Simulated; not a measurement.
# Be3Cr: one candidate structure, part 2 of 2

Aim: relax Be3Cr from this start, BiF3 (D0_3) type (Fm-3m, No. 225), and see where it ends.

DFT r2SCAN, scalar-relativistic, plane waves, PAW. Earlier steps stand in the parts before.

## (4) The relaxation

Input file input.yaml:

```yaml
crystal:
  lattice:
    - [0.0, 2.6670771933, 2.6670771933]
    - [2.6670771933, 0.0, 2.6670771933]
    - [2.6670771933, 2.6670771933, 0.0]
  atoms:
    - { symbol: Be, position: [0.5, 0.5, 0.5] }
    - { symbol: Be, position: [0.25, 0.25, 0.25] }
    - { symbol: Be, position: [0.75, 0.75, 0.75] }
    - { symbol: Cr, position: [0.0, 0.0, 0.0], spin: 2.86 }
basis:
  ecutwfc: 500
kpoints:
  mp_grid: { grid: [16, 16, 16] }
hamiltonian:
  xc: r2scan
scf:
  occupations: { method: gaussian, width: 0.1 }
output:
  forces: true
  stress: true
  eigenvalues: true
  populations: true
magnetization:
  spin_polarized: true
relax:
  adjacent_minimum: "off"
  f_tol: 0.01
  max_steps: 80
  cell: { stress_tol: 0.05 }
```

Run with:

```
> dft run input.yaml --threads 1 --pin off --max-ram 2560MiB --backend cpu --events-out ev --progress --plain --runs-dir out
```

The log of the run:

```text
Warning: RAYON_NUM_THREADS=1 ignored (pool sized by the plan → 1); use --threads N
Engine: dft, aarch64-unknown-linux-gnu
Pseudopotentials: kind: paw
Pseudopotential: Be, paw, valence charge 2, recommended cutoff 500 eV (meta_gga), Be.paw
Pseudopotential: Cr, paw, valence charge 14, recommended cutoff 500 eV (meta_gga), Cr.paw
Functional definition: r2SCAN
  parameter k0 = 0.174
  parameter k1 = 0.065
  parameter a1 = 4.9479
  exchange = r2scan_x(k0 = k0, k1 = k1, a1 = a1)
  correlation = r2scan_c
Crystal: 4 atoms, lattice volume = 37.943 Å³
Basis set: ecut = 500 eV, 941 PW (Γ), exchange–correlation on 120×120×120 points (64 copies of the dense FFT grid, shifted against one another)
Bands: 16, of which v1, the nominal top of the filled ones, is band 10 counted from 1 (9 counted from 0)
Symmetry: 48 space group operations
Space group: Fm-3m (ITA 225), of the structure as read, at distance tolerance 3.4e-5 Å
Magnetic group: BNS 225.116 (UNI 1618), of the structure as read, at distance tolerance 3.4e-5 Å
k-points: 145 of 4096
Non-local potential: Be, projectors of the file, l = 0: 2, l = 1: 2, l = 2: 1
Non-local potential: Cr, projectors of the file, l = 0: 3, l = 1: 2, l = 2: 3, l = 3: 1
PAW form: soft (Blöchl's): semilocal exchange-correlation on the pseudo side does not see the compensation charge
PAW frozen core: Be, regenerated for the run's functional (the file was generated under x = pbe(κ = 0.804, μ = 0.2195149727645171), c = pbe(β = 0.06672455060314922))
PAW frozen core: Cr, regenerated for the run's functional (the file was generated under x = pbe(κ = 0.804, μ = 0.2195149727645171), c = pbe(β = 0.06672455060314922))
PAW one-centre angular grid: Be, 302 points (default); XC on 255 of its mesh's 2635 points in the sphere
PAW one-centre angular grid: Cr, 590 points (default); XC on 160 Gauss nodes
Initial density: superposition of atomic densities (chi_scale 0.1, normalization cell)
Starting moments: Σ|m| = 2.86 μB on 1 of 4 sites
Initial wavefunctions: pseudopotential atomic-orbital guess
Functional: x = r2scan, c = r2scan; τ floored in thin density (d = 2e-4 eV/Å³)
SCF iter   1: F=—  HF=-3664.299351 eV  |F-HF|=—  |Δ(HF+E_count)|=         —  Δρ=9.41e-2 (↑9.41e-2 ↓5.70e-2)  dr2=1.03e1  dr2_τ=6.65e-2  dr2_m=1.55e-1  M=2.313 μB ∫|m|=2.521 μB  β_m=1.00  ethr=3.10e-3  ⟨swp⟩=5.0  Hψ=22173  notcnv=0
Mixer restart at iter 1: flushing history
preconditioner: auto → Kerker (q_TF=auto, 2.452 Å⁻¹)  [metal: Δε(μ)=0.012 eV  Ē_g=8.157 eV  σ=0.100 eV  W_gap=0.07  n_scr=14 (ndim 8)  ℏωp=20.9 eV  f_vac=0.000  D(μ)=1.31/eV (n_scr^D=14)]
spin=Collinear: Kerker preconditioning applied to the charge; magnetization (m = ρ↑ − ρ↓) channel mixes plain (no charge-response kernel on spin).
SCF iter   2: F=—  HF=-3662.760688 eV  |F-HF|=—  |Δ(HF+E_count)|=    1.54e0  Δρ=4.46e-2 (↑1.91e-2 ↓4.46e-2)  dr2=2.19e0  dr2_τ=6.12e-3  dr2_m=7.87e-2  M=2.390 μB ∫|m|=2.759 μB  β_m=1.00  ethr=3.10e-3  ⟨swp⟩=2.6  Hψ=11358  notcnv=0  defer=486  κ⁻¹=1.0e0(r=1)
SCF iter   3: F=—  HF=-3662.198249 eV  |F-HF|=—  |Δ(HF+E_count)|=   5.62e-1  Δρ=1.49e-2 (↑1.49e-2 ↓1.20e-2)  dr2=1.39e-1  dr2_τ=5.39e-3  dr2_m=7.46e-3  M=2.510 μB ∫|m|=2.962 μB  β_m=1.00  ethr=3.10e-3  ⟨swp⟩=3.0  Hψ=9855  notcnv=0  defer=484  κ⁻¹=6.3e-2(r=2)
SCF iter   4: F=—  HF=-3662.266589 eV  |F-HF|=—  |Δ(HF+E_count)|=         —  Δρ=1.48e-2 (↑1.48e-2 ↓9.06e-3)  dr2=5.32e-2  dr2_τ=3.01e-3  dr2_m=2.31e-2  M=2.694 μB ∫|m|=3.161 μB  β_m=1.00  ethr=6.94e-4  ⟨swp⟩=2.6  Hψ=9524  notcnv=0  defer=482
Mixer restart at iter 4: flushing history
SCF iter   5: F=—  HF=-3662.298128 eV  |F-HF|=—  |Δ(HF+E_count)|=   3.15e-2  Δρ=7.39e-3 (↑7.39e-3 ↓6.02e-3)  dr2=2.68e-2  dr2_τ=1.31e-3  dr2_m=1.23e-3  M=2.728 μB ∫|m|=3.217 μB  β_m=1.00  ethr=2.66e-4  ⟨swp⟩=2.6  Hψ=7751  notcnv=0  defer=482  κ⁻¹=1.0e0(r=1)
SCF iter   6: F=—  HF=-3662.346306 eV  |F-HF|=—  |Δ(HF+E_count)|=   4.82e-2  Δρ=3.61e-3 (↑3.07e-3 ↓3.61e-3)  dr2=7.10e-3  dr2_τ=3.47e-4  dr2_m=7.56e-5  M=2.742 μB ∫|m|=3.255 μB  β_m=1.00  ethr=1.34e-4  ⟨swp⟩=2.4  Hψ=8419  notcnv=0  defer=482  κ⁻¹=8.6e-2(r=2)
SCF iter   7: F=—  HF=-3662.374829 eV  |F-HF|=—  |Δ(HF+E_count)|=   2.85e-2  Δρ=1.40e-3 (↑1.17e-3 ↓1.40e-3)  dr2=2.26e-3  dr2_τ=2.50e-5  dr2_m=1.60e-5  M=2.737 μB ∫|m|=3.263 μB  β_m=1.00  ethr=3.55e-5  ⟨swp⟩=2.0  Hψ=8671  notcnv=0  defer=484  κ⁻¹=1.8e-3(r=3)
SCF iter   8: F=—  HF=-3662.376685 eV  |F-HF|=—  |Δ(HF+E_count)|=   1.86e-3  Δρ=8.18e-4 (↑8.18e-4 ↓8.14e-4)  dr2=1.05e-3  dr2_τ=9.53e-6  dr2_m=3.23e-6  M=2.732 μB ∫|m|=3.254 μB  β_m=1.00  ethr=1.13e-5  ⟨swp⟩=1.9  Hψ=5545  notcnv=0  defer=484  κ⁻¹=1.3e-3(r=4)
SCF iter   9: F=—  HF=-3662.376694 eV  |F-HF|=—  |Δ(HF+E_count)|=   8.79e-6  Δρ=7.05e-4 (↑7.05e-4 ↓3.73e-4)  dr2=4.22e-4  dr2_τ=4.06e-6  dr2_m=1.38e-5  M=2.728 μB ∫|m|=3.248 μB  β_m=1.00  ethr=5.27e-6  ⟨swp⟩=2.1  Hψ=6576  notcnv=0  defer=484  κ⁻¹=2.9e-4(r=5)
SCF iter  10: F=—  HF=-3662.376962 eV  |F-HF|=—  |Δ(HF+E_count)|=   2.68e-4  Δρ=1.45e-4 (↑1.45e-4 ↓1.25e-4)  dr2=2.42e-5  dr2_τ=2.67e-7  dr2_m=4.42e-7  M=2.730 μB ∫|m|=3.252 μB  β_m=1.00  ethr=2.11e-6  ⟨swp⟩=1.9  Hψ=6075  notcnv=0  defer=484  κ⁻¹=3.2e-5(r=6)
SCF iter  11: F=—  HF=-3662.376972 eV  |F-HF|=—  |Δ(HF+E_count)|=   1.08e-5  Δρ=7.29e-5 (↑7.29e-5 ↓3.51e-5)  dr2=3.75e-6  dr2_τ=4.73e-8  dr2_m=2.16e-7  M=2.731 μB ∫|m|=3.254 μB  β_m=1.00  ethr=1.21e-7  ⟨swp⟩=2.1  Hψ=6194  notcnv=0  defer=484  κ⁻¹=8.8e-6(r=7)
SCF iter  12: F=—  HF=-3662.376974 eV  |F-HF|=—  |Δ(HF+E_count)|=   1.90e-6  Δρ=3.48e-5 (↑3.48e-5 ↓1.34e-5)  dr2=7.72e-7  dr2_τ=9.05e-9  dr2_m=6.02e-8  M=2.731 μB ∫|m|=3.255 μB  β_m=1.00  ethr=1.87e-8  ⟨swp⟩=2.4  Hψ=7096  notcnv=0  defer=484  κ⁻¹=1.4e-6(r=8)
SCF iter  13: F=—  HF=-3662.376975 eV  |F-HF|=—  |Δ(HF+E_count)|=   3.32e-7  Δρ=3.96e-6 (↑3.96e-6 ↓3.31e-6)  dr2=5.31e-9  dr2_τ=4.31e-10  dr2_m=1.35e-9  M=2.731 μB ∫|m|=3.254 μB  β_m=1.00  ethr=3.86e-9  ⟨swp⟩=2.0  Hψ=6117  notcnv=0  defer=484  κ⁻¹=4.0e-7(r=8)
SCF iter  14: F=—  HF=-3662.376975 eV  |F-HF|=—  |Δ(HF+E_count)|=   5.39e-8  Δρ=3.27e-6 (↑3.27e-6 ↓1.92e-6)  dr2=6.33e-9  dr2_τ=1.97e-10  dr2_m=3.85e-10  M=2.731 μB ∫|m|=3.254 μB  β_m=1.00  ethr=2.66e-11  ⟨swp⟩=2.0  Hψ=7582  notcnv=0  defer=484  κ⁻¹=8.7e-8(r=8)
SCF iter  15: F=-3662.376975 eV  HF=-3662.376975 eV  |F-HF|=5.32e-9  |Δ(HF+E_count)|=   3.44e-9  Δρ=2.36e-6 (↑2.36e-6 ↓9.57e-7)  dr2=2.01e-9  dr2_τ=4.82e-11  dr2_m=5.17e-10  M=2.731 μB ∫|m|=3.254 μB  ethr=2.66e-11  ⟨swp⟩=4.4  Hψ=18730  notcnv=0
SCF 1 converged in 15 iterations: F = -3662.376975 eV  dr2 = 2.01e-9
relax step   1: F+E_penalty+E_count = -3662.37697457 eV  Δ(F+E_penalty+E_count) = +0.000e0 eV  max|allowed force component| = 4.626e-18 eV/Å  Δτ_max = 0.0000 Å  P = -0.671 GPa  Ω = 37.943 Å³  (15 SCF iters, dr2 threshold 1.00e-7 eV, accepted)
[... 16 lines left out ...]
relax step   2: F+E_penalty+E_count = -3662.37739108 eV  Δ(F+E_penalty+E_count) = -4.165e-4 eV  max|allowed force component| = 5.031e-17 eV/Å  Δτ_max = 0.0000 Å  P = -0.257 GPa  Ω = 37.810 Å³  energy of the carried Pulay correction = +2.870e-5 eV  (9 SCF iters, dr2 threshold 4.00e-7 eV, accepted)
[... 13 lines left out ...]
relax step   3: F+E_penalty+E_count = -3662.37747506 eV  Δ(F+E_penalty+E_count) = -8.398e-5 eV  max|allowed force component| = 4.452e-17 eV/Å  Δτ_max = 0.0000 Å  P = +0.002 GPa  Ω = 37.727 Å³  energy of the carried Pulay correction = +4.645e-5 eV  (9 SCF iters, dr2 threshold 1.65e-7 eV, accepted)
[... 15 lines left out ...]
relax step   4: F+E_penalty+E_count = -3662.37743131 eV  Δ(F+E_penalty+E_count) = +4.375e-5 eV  max|allowed force component| = 4.395e-17 eV/Å  Δτ_max = 0.0000 Å  P = +0.000 GPa  Ω = 37.727 Å³  stress off target by 2.23e-4 GPa  SCF on the basis re-selected at this cell (its energy is not comparable with the rows above)  (11 SCF iters)
basis re-selected at this cell: Δ(F+E_penalty+E_count) = +4.375e-5 eV, ΔP = -0.001 GPa vs the last step (what re-selecting the basis moved, of the pressure what is left beyond the Pulay correction that the steps carried, after the strain that the cell walked since its last selection, with what the two solves' SCF thresholds leave and, on support functions, any second-order correction that the steps lacked; it is no measure of the basis error at this ecutwfc). This SCF's stress stands 2.23e-4 GPa from its target on what of the cell is left free (relax.cell.stress_tol is 5.00e-2 GPa) and its largest allowed force component is 4.39e-17 eV/Å (relax.f_tol is 1.00e-2 eV/Å): within both
SCF converged after 11 iterations
Stability not checked: this state was not tested for a lower state beside it, because the mixer in use, unlike msr1, does not test its closes by its own steps (another_mixer; see scf.mixing.algorithm and scf.lower_state_search)
Magnetization: 2.7188 μB (11.3594 up, 8.6406 down)
Absolute magnetization: 3.2382 μB (∫|ρ↑−ρ↓|, with the PAW one-centre terms)
Spin contamination: 0.1492 ħ² per cell (⟨S²⟩ above its minimum at these occupations)
Per-site moments (μB) at R_I (Å): [(-0.08473225937083956, 0.9509628025379084), (-0.018776630342972837, 0.9509628025379085), (-0.01877663034297305, 0.9509628025379084), (2.520228889259904, 0.9509628025379084)]
Free energy (F): -3662.377431 eV
Harris-Foulkes:  -3662.377431 eV  (|F-HF|=8.19e-12)
Internal energy: -3662.372038 eV  (E = F + TS)
E sigma→0 (E₀):  -3662.374734 eV
Entropy (-TS):   -0.005394 eV (-1.348 meV/atom)
Fermi energy:    10.787909 eV
--- Per-component energies (eV) ---
  E_band       = -240.014877
  E_kinetic    = 405.216720
  E_local      = -1882.844832  (includes V_loc(G=0)·N_el)
  E_nonlocal   = 96.904606
  E_hartree    = 824.615978
  E_xc         = -193.493445
  E_vxc        = -265.991671  (∫ρ·V_xc dr)
  E_paw        = -1389.681818  (= ΣΔE_a)
  E_vpaw       = -257.993750  (= ΣTr[D̂ρ^β])
  E_aug_tail   = 0.000201  (compensation charges beyond the density's cutoff)
  E_vtau       = 15.462072  (kinetic-family band-sum trace: ∫τ·v_τ [+ j·A + Jᵃ·Aᵃ] dr)
  E_ewald      = -1522.781040
  E_core_change = -0.308408  (= ΣΔE_core)
  E_smearing   = -0.005394  (= −TS)
  E_closure    = -0.000000  (closes the sum)
  Σ components = -3662.377431   (vs F -3662.377431, Δ=0.00e0)
--- Forces (eV/Å), atoms counted from 1 ---
  atom   1  Be     0.00000000    -0.00000000    -0.00000000
  atom   2  Be    -0.00000000     0.00000000     0.00000000
  atom   3  Be     0.00000000    -0.00000000    -0.00000000
  atom   4  Cr     0.00000000    -0.00000000    -0.00000000
  max |Σ_I F_I| component: 4.63e-18 eV/Å
--- Stress (GPa, compression-positive) ---
        0.000223       0.000000      -0.000000
        0.000000       0.000223       0.000000
       -0.000000       0.000000       0.000223
  P = ⅓ Tr σ = 0.0002 GPa (0.002 kbar)
--- Band table (eV; the first three rows and the last of 290) ---
  k-point 0 ↑: bands = ["-64.7559", "-34.9476", "-34.9476", "-34.9476", "0.2141", "7.2743", "7.2743", "7.2743", "9.2301", "9.2301", "13.6334", "13.6334", "13.6334", "16.5254", "16.5254", "16.5254"]
  k-point 1 ↑: bands = ["-64.7559", "-34.9483", "-34.9477", "-34.9477", "0.2713", "7.2143", "7.2937", "7.2937", "9.1799", "9.1799", "13.3714", "13.6850", "13.6850", "16.3033", "16.4571", "16.4571"]
  k-point 2 ↑: bands = ["-64.7558", "-34.9501", "-34.9481", "-34.9481", "0.4422", "7.0344", "7.3430", "7.3430", "9.0597", "9.0597", "12.6874", "13.8047", "13.8047", "16.0890", "16.2000", "16.2000"]
  k-point 144 ↓: bands = ["-61.1945", "-31.3886", "-31.3886", "-31.3832", "5.0510", "5.8391", "5.8391", "6.3307", "11.4220", "11.4220", "12.5459", "12.7096", "13.8669", "18.5752", "18.5752", "19.2114"]
--- Relaxed structure (3 steps of the walk, 3 accepted, 1 SCFs on fresh bases) ---
  F+E_penalty+E_count = -3662.37743131 eV   max|allowed force component| = 4.395e-17 eV/Å   (the final SCF, on the basis selected at the relaxed cell)
  cell:  # Å, volume = 37.7274 Å³
    - [5.413832784951565e-35, 2.6620054789555514, 2.6620054789555514]
    - [2.6620054789555514, 8.916901057567282e-35, 2.6620054789555514]
    - [2.6620054789555514, 2.6620054789555514, -2.2292252643918207e-35]
  atoms:
    - { symbol: Be, position: [0.5, 0.5, 0.5] }
    - { symbol: Be, position: [0.25, 0.25, 0.25] }
    - { symbol: Be, position: [0.7500000000000001, 0.7500000000000001, 0.7500000000000001] }
    - { symbol: Cr, position: [-6.503830067423979e-35, 5.47190488969041e-35, 2.965082454683647e-35] }
--- Löwdin populations: 4 sites ---
  site symbol       q [e]    m [muB]
     0     Be      1.0175    -0.0587
     1     Be      1.0839    -0.0321
     2     Be      1.0839    -0.0321
     3     Cr     14.9944     3.0679
  spilling = 0.091015 (of n_electrons = 20.000000)
```

Wall time 1.8 min (1 thread of Arm Neoverse V2, shared host); peak memory 0.6 GiB.

Step by step:

```csv
step,E - E(step 1) (eV/cell),largest force component (eV/Å),pressure (GPa),volume (Å³)
1,0.0000,0.0000,-0.67,37.94
2,-0.0004,0.0000,-0.26,37.81
3,-0.0005,0.0000,0.00,37.73
4,-0.0005,0.0000,0.00,37.73
```

Step 1 is the start. Step 4 repeats the geometry before it on a plane-wave basis chosen anew for that cell, so its energy need not be comparable with the rows above.

Lengths and angles in the start's conventional setting:

|  | before | after | change |
| --- | --- | --- | --- |
| a (Å) | 5.334 | 5.324 | -0.2 % |
| b (Å) | 5.334 | 5.324 | -0.2 % |
| c (Å) | 5.334 | 5.324 | -0.2 % |
| volume (Å³/atom) | 9.49 | 9.43 | -0.6 % |
| shortest distance (Å) | 2.310 | 2.305 | -0.2 % |
| space group (0.01 Å) | Fm-3m | Fm-3m | same |

The run keeps the 48 symmetry operations of the start, so it could not have lowered the symmetry.

By site:

```
atom  moment in the atom's sphere (μB)  Löwdin electrons
 Be1                             -0.08              1.02
 Be2                             -0.02              1.08
 Be3                             -0.02              1.08
 Cr4                              2.52             14.99
```

The Löwdin counts miss 1.82 of the 20 electrons, which the atomic orbitals do not span, so they are no charges.

## (5) A run with other settings

Input file input.yaml:

```yaml
crystal:
  lattice:
    - [0.0, 2.662005479, 2.662005479]
    - [2.662005479, 0.0, 2.662005479]
    - [2.662005479, 2.662005479, 0.0]
  atoms:
    - { symbol: Be, position: [0.5, 0.5, 0.5] }
    - { symbol: Be, position: [0.25, 0.25, 0.25] }
    - { symbol: Be, position: [0.75, 0.75, 0.75] }
    - { symbol: Cr, position: [0.0, 0.0, 0.0], spin: 2.86 }
basis:
  ecutwfc: 500
kpoints:
  mp_grid: { grid: [16, 16, 16] }
hamiltonian:
  xc: r2scan
  hubbard: { sites: [{ species: Cr, l: d, u_eff: 20.0 }] }
scf:
  occupations: { method: gaussian, width: 0.1 }
  max_iter: 60
output:
  forces: true
  eigenvalues: true
  stress: true
magnetization:
  spin_polarized: true
```

Run with:

```
> dft run input.yaml --threads 1 --pin off --max-ram 2560MiB --backend cpu --events-out ev --progress --plain --runs-dir out
```

The log of the run (excerpt; [...] marks lines left out):

```text
Warning: RAYON_NUM_THREADS=1 ignored (pool sized by the plan → 1); use --threads N
Be: projections on atomic orbitals take those of the free atom [He] 2s2, of charge +0.00 (hamiltonian.pseudopotentials.projection_atoms); the dataset's partial waves leave at most 1.1e-9 of an orbital's norm unspanned inside its sphere
Cr: projections on atomic orbitals take those of the free atom [Ne] 3s2 3p6 3d5 4s1, of charge +0.00 (hamiltonian.pseudopotentials.projection_atoms); the dataset's partial waves leave at most 7.0e-7 of an orbital's norm unspanned inside its sphere
[...]
[... 4 set-up lines as earlier in the session ...]
[...]
Crystal: 4 atoms, lattice volume = 37.727 Å³
[...]
Free energy (F): -3656.179899 eV
[...]
E sigma→0 (E₀):  -3656.177783 eV
Entropy (-TS):   -0.004231 eV (-1.058 meV/atom)
Fermi energy:    11.491265 eV
[...]
--- Forces (eV/Å), atoms counted from 1 ---
  atom   1  Be     0.00000000    -0.00000000     0.00000000
  atom   2  Be     0.00000000    -0.00000000     0.00000000
  atom   3  Be     0.00000000     0.00000000     0.00000000
  atom   4  Cr    -0.00000000     0.00000000     0.00000000
[...]
--- Stress (GPa, compression-positive) ---
       37.744283      -0.000000       0.000000
       -0.000000      37.744283      -0.000000
       -0.000000      -0.000000      37.744283
  P = ⅓ Tr σ = 37.7443 GPa (377.443 kbar)
--- Band table (eV; the first three rows and the last of 290) ---
  k-point 0 ↑: bands = ["-63.3228", "-33.6386", "-33.6386", "-33.6386", "-1.2738", "-1.2738", "-1.2738", "0.0233", "0.2424", "0.2424", "13.6824", "13.6824", "13.6824", "16.3134", "16.3134", "16.3134"]
[...]
Occupation matrices written to <dir>
```

It took 39 s on 1 thread of Arm Neoverse V2, shared host; peak memory 0.61 GiB.

## (6) A look at that input

The program finished normally, with warnings (filled band counts differ across k points, stability check not made). It gives a pressure of 38 GPa, far from the sound run.

In the input, hamiltonian.hubbard.sites is [{species: Cr, l: d, u_eff: 20.0}]. A U of this value distorts the shell's occupations and the levels near the Fermi energy.

The way back: delete hamiltonian.hubbard.sites.

```
    run     ending                                        energy change  pressure (GPa)  gap (eV)  abs. moment (μB)  force (eV/Å)  cycles     time
 step 4  converged                                                    0             0.0      0.00              3.24          0.00       -  1.8 min
altered  converged  +1.55 eV/atom (U changed: no physical gain or loss)            37.7      0.00              5.17          0.00      16     39 s
```

Changing the Hubbard U moves the energy by +1.55 eV/atom, and the pressure goes from 0.0 to 37.7 GPa and the absolute moment goes from 3.24 to 5.17 μB. The U term adds an energy of its own, so the shift says nothing about which run is better. U shifts the shell's levels, filled ones down and empty ones up and enlarges the moments.

## (7) Results

What follows sums up all 2 parts. Changes of volume or cell count from the first structure of part 1.

Formation energies count from the elements, computed with the same settings in runs not shown here.

| quantity | value |
| --- | --- |
| cell (conventional) | a = 5.324 Å, b = 5.324 Å, c = 5.324 Å, α = 90.00°, β = 90.00°, γ = 90.00° |
| space group | Fm-3m (No. 225) |
| volume | 9.43 Å³/atom |
| gap on the mesh | none (metal) |
| formation energy from the elements | +0.088 eV/atom |
| largest moment | 2.52 μB |

**Reading.** The space group stayed Fm-3m, and from the first guess the volume went from 9.85 to 9.43 Å³/atom. The formation energy of +0.09 eV/atom is positive, so the elements lie lower than this structure; another structure of the compound can lie lower. Other magnetic orders or occupations could lie lower; they were not searched in full.
